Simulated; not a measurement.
# Na6Ga: a trial structure relaxed, part 2 of 2

Aim: relax a trial structure of Na6Ga and see where it ends.

DFT PBE, scalar-relativistic, plane waves, PAW. Earlier steps stand in the parts before.

## (4) Relaxation on the finer mesh

The end of the coarse run is made exact in the group found at a tolerance of 0.06 Å and reduced to its primitive cell.

Contents of input.yaml:

```yaml
crystal:
  lattice:
    - [7.740529894, 0.0, 0.0]
    - [0.0, 7.740529894, 0.0]
    - [0.0, 0.0, 7.740529894]
  atoms:
    - { symbol: Na, position: [0.1937801435, 0.5, 0.5] }
    - { symbol: Na, position: [0.5, 0.1937801435, 0.5] }
    - { symbol: Na, position: [0.8062198565, 0.5, 0.5] }
    - { symbol: Na, position: [0.5, 0.8062198565, 0.5] }
    - { symbol: Na, position: [0.5, 0.5, 0.1937801435] }
    - { symbol: Na, position: [0.5, 0.5, 0.8062198565] }
    - { symbol: Ga, position: [0.0, 0.0, 0.0] }
basis:
  ecutwfc: 420
kpoints:
  mp_grid: { grid: [6, 6, 6] }
hamiltonian:
  xc: pbe
scf:
  occupations: { method: gaussian, width: 0.1 }
output:
  forces: true
  stress: true
  eigenvalues: true
relax:
  adjacent_minimum: "off"
  f_tol: 0.01
  max_steps: 80
  cell: { stress_tol: 0.05 }
```

The run is started by

```
$ dft run input.yaml --threads 1 --pin off --max-ram 2048MiB --backend cpu --events-out ev --progress --plain --runs-dir out
```

Log, cut to the lines that bear on the results:

```text
Warning: RAYON_NUM_THREADS=1 ignored (pool sized by the plan → 1); use --threads N
[...]
Pseudopotentials: kind: paw
Pseudopotential: Na, paw, valence charge 9, recommended cutoff 420 eV (normal), Na.paw
Pseudopotential: Ga, paw, valence charge 13, recommended cutoff 420 eV (normal), Ga.paw
Functional definition: PBE
[...]
Crystal: 7 atoms, lattice volume = 463.780 Å³
Basis set: ecut = 420 eV, 9045 PW (Γ), exchange–correlation on 108×108×108 points (8 copies of the dense FFT grid, shifted against one another)
Bands: 41, of which v1, the nominal top of the filled ones, is band 34 counted from 1 (33 counted from 0)
Symmetry: 48 space group operations
Space group: Pm-3m (ITA 221), of the structure as read, at distance tolerance 7.7e-5 Å
k-points: 20 of 216
[...]
SCF iter   1: F=—  HF=-12697.241687 eV  |F-HF|=—  |Δ(HF+E_count)|=         —  Δρ=3.87e-3  dr2=4.18e-1  ethr=1.77e-3  ⟨swp⟩=7.5  Hψ=3526  notcnv=0
[...]
  atom   7  Ga     0.00000000    -0.00000000     0.00000000
[...]
--- Stress (GPa, compression-positive) ---
        0.046967       0.000000       0.000000
        0.000000       0.046967       0.000000
        0.000000       0.000000       0.046967
  P = ⅓ Tr σ = 0.0470 GPa (0.470 kbar)
--- Band table (eV; the first three rows and the last of 20) ---
[...]
--- Relaxed structure (1 steps of the walk, 1 accepted, 1 SCFs on fresh bases) ---
  F+E_penalty+E_count = -12697.13984178 eV   max|allowed force component| = 4.333e-3 eV/Å   (the final SCF, on the basis selected at the relaxed cell)
  cell:  # Å, volume = 463.7801 Å³
    - [7.740529894, 0.0, 0.0]
    - [0.0, 7.740529894, 0.0]
    - [0.0, 0.0, 7.740529894]
  atoms:
    - { symbol: Na, position: [0.1937801435, 0.5, 0.5] }
    - { symbol: Na, position: [0.5, 0.1937801435, 0.5] }
    - { symbol: Na, position: [0.8062198565, 0.5, 0.5] }
    - { symbol: Na, position: [0.5, 0.8062198565, 0.5] }
    - { symbol: Na, position: [0.5, 0.5, 0.1937801435] }
    - { symbol: Na, position: [0.5, 0.5, 0.8062198565] }
    - { symbol: Ga, position: [0.0, 0.0, 0.0] }
```

It took 80 s on 1 thread of Arm Neoverse N1, shared host; peak memory 0.68 GiB.

The steps of the relaxation:

```
step  E - E(step 1) (eV/cell)  largest force component (eV/Å)  pressure (GPa)  volume (Å³)
   1                   0.0000                          0.0043            0.05       463.78
   2                   0.0000                          0.0043            0.05       463.78
```

Step 1 is the start. Step 2 repeats the geometry before it on a plane-wave basis chosen anew for that cell, so its energy need not be comparable with the rows above.

|  | before | after | change |
| --- | --- | --- | --- |
| a (Å) | 7.741 | 7.741 | 0.0 % |
| b (Å) | 7.741 | 7.741 | 0.0 % |
| c (Å) | 7.741 | 7.741 | 0.0 % |
| volume (Å³/atom) | 66.25 | 66.25 | 0.0 % |
| shortest distance (Å) | 3.000 | 3.000 | 0.0 % |
| space group (0.01 Å) | Pm-3m | Pm-3m | same |

The run keeps the 48 symmetry operations of the start, so it could not have lowered the symmetry.

## (5) Results

The summary covers parts 1 to 2. Changes of volume or cell count from the first structure of part 1.

```
                              quantity                                                                      value
symmetry at the end (tolerance 0.05 Å)                                                space group Pm-3m (No. 221)
                     conventional cell  a = 7.741 Å, b = 7.741 Å, c = 7.741 Å, α = 90.00°, β = 90.00°, γ = 90.00°
                                volume                                                              66.25 Å³/atom
              energy over the elements                                                              +0.63 eV/atom
                       gap on the mesh                                                               none (metal)
```

**Reading.** The space group Pm-3m (No. 221) is kept, and the volume per atom grows by 242.6 % from the first guess. With a positive formation energy it can't be a ground state. No finished test with a distortion of lower symmetry is shown, so the end may be a saddle point.
